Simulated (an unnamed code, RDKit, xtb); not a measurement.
**Isomers of C6H2N2Se, a sample narrowed down**

A sample of isomers of C6H2N2Se is drawn. Aim: find which of them has the lowest free energy at 298.15 K, then its properties. The sample is small against all isomers, and the most stable one of this formula need not be in it.

Plan: many cheap relaxations first (GFN2-xTB), then density-functional screening, relaxation at B3LYP/def2-SVP, vibrations (at GFN2-xTB) and a final energy. The numbers are computed, not measured.

### 1 Candidates

Isomers were taken from a list of plausible structures; this is a sample, not all of them. That gives 7 candidates.

Candidates are built by distance geometry, with a force field where one applies, in up to four conformers (letters a to d).

### 2 Search with GFN2-xTB

All 7 starts are relaxed the same way. One of them, c353a (taken from a list of plausible isomers, embedded by distance geometry and UFF), in full:

start.xyz reads:

```xyz
11
c353a
C      0.515080     0.514245     1.355791
C     -0.073354     0.209681     0.201731
C     -0.512555    -0.310272    -1.802776
C     -0.601513    -0.678767    -3.190082
C     -0.083272    -1.013409    -0.689046
C      0.474684    -2.270673    -0.486868
N     -0.655093    -0.991813    -4.266692
N      0.941890    -3.314421    -0.344007
Se    -1.291979     1.069981    -0.855433
H      1.242000    -0.121036     1.833434
H      0.366573     1.476252     1.825193
```

On the command line:

```bash
xtb start.xyz --gfn 2 --opt
```

What it wrote, cut to the lines that bear on the results:

```text
* xtb version 6.7.1
[...]
          :  # basis functions                  44          :
[...]
          :  # electrons                        42          :
[...]
          :  Hamiltonian                  GFN2-xTB          :
[...]
          :  net charge                          0          :
          :  unpaired electrons                  0          :
[...]
   *** convergence criteria satisfied after 14 iterations ***
[...]
   *** GEOMETRY OPTIMIZATION CONVERGED AFTER 16 ITERATIONS ***
[...]
   *** convergence criteria satisfied after 3 iterations ***
[...]
         ::                     SUMMARY                     ::
         :::::::::::::::::::::::::::::::::::::::::::::::::::::
         :: total energy             -22.722537641441 Eh    ::
         :: gradient norm              0.000993479323 Eh/a0 ::
         :: HOMO-LUMO gap              1.659597395463 eV    ::
         ::.................................................::
         :: SCC energy               -23.145831061122 Eh    ::
         :: -> isotropic ES            0.014964130455 Eh    ::
         :: -> anisotropic ES          0.003836705545 Eh    ::
         :: -> anisotropic XC          0.039330579500 Eh    ::
         :: -> dispersion             -0.010897188104 Eh    ::
         :: repulsion energy           0.423293419681 Eh    ::
         :: add. restraining           0.000000000000 Eh    ::
         :: total charge              -0.000000000000 e     ::
         :::::::::::::::::::::::::::::::::::::::::::::::::::::
[...]
        21        2.0000           -0.4031541             -10.9704 (HOMO)
        22                         -0.3421650              -9.3108 (LUMO)
[...]
     #   Z          covCN         q      C6AA      α(0)
     1   6          2.842    -0.071    29.771     8.942
     2   6          3.084     0.035    27.135     8.539
     3   6          3.092     0.035    27.106     8.533
     4   6          1.902     0.119    28.180     8.573
     5   6          3.355     0.018    24.764     7.828
     6   6          1.895     0.114    28.295     8.591
     7   7          0.911    -0.191    25.144     7.252
     8   7          0.911    -0.207    25.502     7.304
     9  34          2.363    -0.013   236.160    26.777
    10   1          0.926     0.083     1.949     2.183
    11   1          0.926     0.078     2.000     2.211
[...]
     #   Z sym  total        # sym  WBO       # sym  WBO       # sym  WBO
 ---------------------------------------------------------------------------
     1   6      3.949 --     2      1.856    11      0.963    10      0.953
                             3      0.121
     2   6      3.971 --     1      1.856     5      1.059     9      0.993
     3   6      3.974 --     5      1.513     4      1.161     9      1.036
                             1      0.121
     4   6      3.956 --     7      2.747     3      1.161
     5   6      3.986 --     3      1.513     6      1.134     2      1.059
                             9      0.109
     6   6      3.955 --     8      2.766     5      1.134
     7   7      2.986 --     4      2.747
     8   7      3.015 --     6      2.766
     9  34      2.416 --     3      1.036     2      0.993     5      0.109
    10   1      0.993 --     1      0.953
[...]
molecular dipole:
                 x           y           z       tot (Debye)
 q only:        0.013       1.044       1.114
   full:       -0.050       1.552       1.468       5.432
molecular quadrupole (traceless):
[...]
          | TOTAL ENERGY              -22.722537641441 Eh   |
          | GRADIENT NORM               0.000993479323 Eh/α |
          | HOMO-LUMO GAP               1.659597395463 eV   |
           -------------------------------------------------
[...]
```

### 3 Distinct minima at GFN2-xTB

7 of the 7 relaxations converged. 7 distinct structures remain:

```csv
label,start,SMILES after,spin,energy (kcal/mol)
c859a,drawn,N#Cc1c[se]cc1C#N,singlet,0.0
c048a,drawn,N#CC#Cc1c[se]cn1,singlet,10.5
c577a,drawn,C#Cc1n[se]cc1C#N,singlet,12.7
c288a,drawn,C#Cc1cc(C#N)[se]n1,singlet,12.9
c307a,drawn,C#CC#Cc1ncn[se]1,singlet,18.4
c353a,drawn,C=C1[Se]C(C#N)=C1C#N,singlet,30.7
c834a,drawn,C#C/C(C#N)=C/[Se]C#N,singlet,53.2
```

### 4 Screening with a density functional

A choice of the minima (the low ones first, few conformers of a pattern, up to a cap) and the lowest that fell apart get a single point at r2SCAN-D4/def2-SVP on the tight-binding geometry, and one at HF/STO-3G for comparison. The lowest singlets are also tried as triplets at the same geometry (label ending in t). The first, c859a:

input.yaml reads:

```yaml
crystal:
  periodic: [false, false, false]
  atoms:
    - symbol: C
      position_ang: [-0.776629, -2.254247, -0.918247]
    - symbol: C
      position_ang: [-0.552346, -0.920360, -0.524574]
    - symbol: C
      position_ang: [-1.502188, -0.153344, 0.091580]
    - symbol: C
      position_ang: [0.711712, 1.045867, -0.279545]
    - symbol: C
      position_ang: [0.696282, -0.243893, -0.734380]
    - symbol: C
      position_ang: [1.804395, -0.853664, -1.354239]
    - symbol: "N"
      position_ang: [-0.967396, -3.338428, -1.235715]
    - symbol: N
      position_ang: [2.712794, -1.339469, -1.855833]
    - symbol: Se
      position_ang: [-0.894780, 1.546256, 0.479424]
    - symbol: H
      position_ang: [-2.499244, -0.473556, 0.337027]
    - symbol: H
      position_ang: [1.548469, 1.718801, -0.341464]
basis:
  gaussian: {orbitals: def2-SVP}
scf: {lower_state_search: "off"}
hamiltonian: {xc: r2scan, dispersion: d4}
```

On the command line:

```bash
dft run input.yaml --threads 4 --pin off --max-ram 7830MiB --events-out events.jsonl --progress --plain --runs-dir runs
```

What it wrote, cut to the lines that bear on the results:

```text
Warning: RAYON_NUM_THREADS=4 ignored (pool sized by the plan → 4); use --threads N
Functional definition: r2SCAN
  name "r2SCAN"
[...]
1754 factors; their error is unknown
[...]
mean field -74561.79181455 eV, -2740.0953093869 hartree, gradient 7.3e-6 eV, S^2 0.000000; 0 other end points of the search recorded, 0 dependent functions left out
reference -74561.79182258 eV, -2740.0953096823 hartree; 43, 43 occupied and 111, 111 virtual orbitals, 1754 factors
Total energy: -74561.89667032 eV, -2740.0991627654 hartree
Checks for a lower state left out: stability, starts, cluster_reference, orbital_swaps, neighbouring_geometries, increment
```

Run time: 2.2 s. Hardware: 4 threads of Arm Neoverse V1, shared host; peak memory 0.23 GiB.

Relative energies in kcal/mol, each column from its lowest structure that stays in one piece:

```csv
label,SMILES,spin,GFN2-xTB,HF/STO-3G,r2SCAN-D4/def2-SVP
c859a,N#Cc1c[se]cc1C#N,singlet,0.0,0.0,0.0
c048a,N#CC#Cc1c[se]cn1,singlet,10.5,42.0,26.0
c288a,C#Cc1cc(C#N)[se]n1,singlet,12.9,50.4,37.5
c577a,C#Cc1n[se]cc1C#N,singlet,12.7,49.4,37.8
c307a,C#CC#Cc1ncn[se]1,singlet,18.4,88.1,56.5
c859at,N#Cc1c[se]cc1C#N,triplet,–,–,76.4
c048at,N#CC#Cc1c[se]cn1,triplet,–,–,92.3
c288at,C#Cc1cc(C#N)[se]n1,triplet,–,–,105.7
```

### 5 Relaxing the best candidates

3 candidates are relaxed at B3LYP/def2-SVP (chosen among the lowest in one piece). The first, c859a:

input.yaml reads:

```yaml
crystal:
  periodic: [false, false, false]
  atoms:
    - {symbol: C, position_ang: [-0.776629, -2.254247, -0.918247]}
    - {symbol: C, position_ang: [-0.552346, -0.920360, -0.524574]}
    - {symbol: C, position_ang: [-1.502188, -0.153344, 0.091580]}
    - {symbol: C, position_ang: [0.711712, 1.045867, -0.279545]}
    - {symbol: C, position_ang: [0.696282, -0.243893, -0.734380]}
    - {symbol: C, position_ang: [1.804395, -0.853664, -1.354239]}
    - {symbol: "N", position_ang: [-0.967396, -3.338428, -1.235715]}
    - {symbol: N, position_ang: [2.712794, -1.339469, -1.855833]}
    - {symbol: Se, position_ang: [-0.894780, 1.546256, 0.479424]}
    - {symbol: H, position_ang: [-2.499244, -0.473556, 0.337027]}
    - {symbol: H, position_ang: [1.548469, 1.718801, -0.341464]}
basis:
  gaussian:
    orbitals: def2-SVP
magnetization:
  spin_polarized: false
  initial_magnetization: 0
hamiltonian:
  xc: {name: B3LYP}
scf:
  lower_state_search: "off"
relax:
  f_tol: 0.006
```

On the command line:

```bash
dft run input.yaml --threads 4 --pin off --max-ram 7830MiB --events-out events.jsonl --progress --plain --runs-dir runs
```

What it wrote, cut to the lines that bear on the results:

```text
Warning: RAYON_NUM_THREADS=4 ignored (pool sized by the plan → 4); use --threads N
[...]
Functional definition: B3LYP
  name "B3LYP"
[...]
1751 factors; integrals over basis functions are off by at most 3.5e-4 eV
[...]
mean field -74568.02234006 eV, -2740.3242769763 hartree, gradient 4.1e-6 eV, S^2 0.000000; 0 other end points of the search recorded, 0 dependent functions left out
[...]
reference -74568.02259517 eV, -2740.3242863514 hartree; 43, 43 occupied and 111, 111 virtual orbitals, 1751 factors
relax step   1: F+E_penalty+E_count = -74568.02234006 eV  Δ(F+E_penalty+E_count) = +0.000e0 eV  max|allowed force component| = 1.856e0 eV/Å  Δτ_max = 0.0000 Å  (19 SCF iters, accepted)
[...]
relax step   5: F+E_penalty+E_count = -74568.09691518 eV  Δ(F+E_penalty+E_count) = -6.801e-5 eV  max|allowed force component| = 7.172e-3 eV/Å  Δτ_max = 0.0080 Å  (23 SCF iters, accepted)
[...]
Atom 2 at    -1.517016    -0.156565     0.096655 Å, force     0.000150     0.000378     0.000085 eV/Å
Atom 3 at     0.722655     1.058177    -0.279808 Å, force    -0.000413     0.000069     0.000104 eV/Å
Atom 4 at     0.704546    -0.238900    -0.735954 Å, force    -0.002417    -0.001530     0.000393 eV/Å
Atom 5 at     1.836240    -0.850128    -1.363149 Å, force     0.000397    -0.000001    -0.000067 eV/Å
Atom 6 at    -1.005889    -3.375980    -1.236580 Å, force     0.000250     0.000046    -0.000052 eV/Å
Atom 7 at     2.762670    -1.332024    -1.869967 Å, force    -0.000241    -0.000188    -0.000036 eV/Å
Atom 8 at    -0.899024     1.554298     0.483498 Å, force     0.000679    -0.001467    -0.000745 eV/Å
Atom 9 at    -2.528388    -0.470247     0.350439 Å, force    -0.001062     0.000452     0.000539 eV/Å
Atom 10 at     1.562678     1.748642    -0.337231 Å, force     0.000297     0.001199     0.000327 eV/Å
Dipole moment:    -0.539219     1.185663     0.617894 e Å
Checks for a lower state left out: stability, starts, cluster_reference, orbital_swaps, neighbouring_geometries, increment
```

Wall time 18 s (4 threads of Arm Neoverse V1, shared host); peak memory 0.45 GiB.

Energy change by step (eV): 0.0000, -0.0701, -0.0743, -0.0745, -0.0746, -0.0746.

After the run. Bond lengths: C1–C2 1.431 Å, C2–C3 1.375 Å, C2–C5 1.454 Å, C4–C5 1.375 Å, C5–C6 1.431 Å, C1–N7 1.161 Å, C6–N8 1.161 Å, C3–Se9 1.860 Å, C4–Se9 1.860 Å, C3–H10 1.089 Å, C4–H11 1.089 Å. Some angles: C1–C2–C3 122.5°, C1–C2–C5 123.4°, C3–C2–C5 114.1°, C2–C1–N7 179.2°, C2–C3–Se9 112.1°, C2–C5–C4 114.1°, C2–C5–C6 123.4°, C4–C5–C6 122.5°, C5–C4–Se9 112.1°, C5–C6–N8 179.2°.

### 6 The relaxed candidates

```csv
label,spin,r2SCAN-D4/def2-SVP (kcal/mol),"B3LYP/def2-SVP, relaxed (kcal/mol)",time
c859a,singlet,0.0,0.0,18 s
c048a,singlet,26.0,25.9,24 s
c288a,singlet,37.5,36.5,23 s
```

c859a: Bond lengths: C1–C2 1.431 Å, C2–C3 1.375 Å, C2–C5 1.454 Å, C4–C5 1.375 Å, C5–C6 1.431 Å, C1–N7 1.161 Å, C6–N8 1.161 Å, C3–Se9 1.860 Å, C4–Se9 1.860 Å, C3–H10 1.089 Å, C4–H11 1.089 Å. Some angles: C1–C2–C3 122.5°, C1–C2–C5 123.4°, C3–C2–C5 114.1°, C2–C1–N7 179.2°, C2–C3–Se9 112.1°, C2–C5–C4 114.1°, C2–C5–C6 123.4°, C4–C5–C6 122.5°, C5–C4–Se9 112.1°, C5–C6–N8 179.2°.

c048a: Bond lengths: C1–C2 1.374 Å, C2–C3 1.220 Å, C3–C4 1.425 Å, C4–C5 1.382 Å, C1–N7 1.166 Å, C4–N8 1.384 Å, C6–N8 1.287 Å, C5–Se9 1.855 Å, C6–Se9 1.900 Å, C5–H10 1.088 Å, C6–H11 1.093 Å. Some angles: C1–C2–C3 179.9°, C2–C1–N7 179.7°, C2–C3–C4 178.9°, C3–C4–C5 123.3°, C3–C4–N8 119.7°, C5–C4–N8 117.0°, C4–C5–Se9 110.5°, C4–N8–C6 113.2°, N8–C6–Se9 115.0°, C5–Se9–C6 84.2°.

c288a: Bond lengths: C1–C2 1.213 Å, C2–C3 1.435 Å, C3–C4 1.442 Å, C4–C5 1.373 Å, C5–C6 1.418 Å, C6–N7 1.162 Å, C3–N8 1.322 Å, C5–Se9 1.887 Å, N8–Se9 1.804 Å, C1–H10 1.074 Å, C4–H11 1.090 Å. Some angles: C1–C2–C3 178.7°, C2–C3–C4 122.0°, C2–C3–N8 119.8°, C4–C3–N8 118.3°, C3–C4–C5 113.0°, C4–C5–C6 127.9°, C4–C5–Se9 108.7°, C6–C5–Se9 123.5°, C5–C6–N7 178.4°, C3–N8–Se9 110.3°.

[end of part 1 of 2]
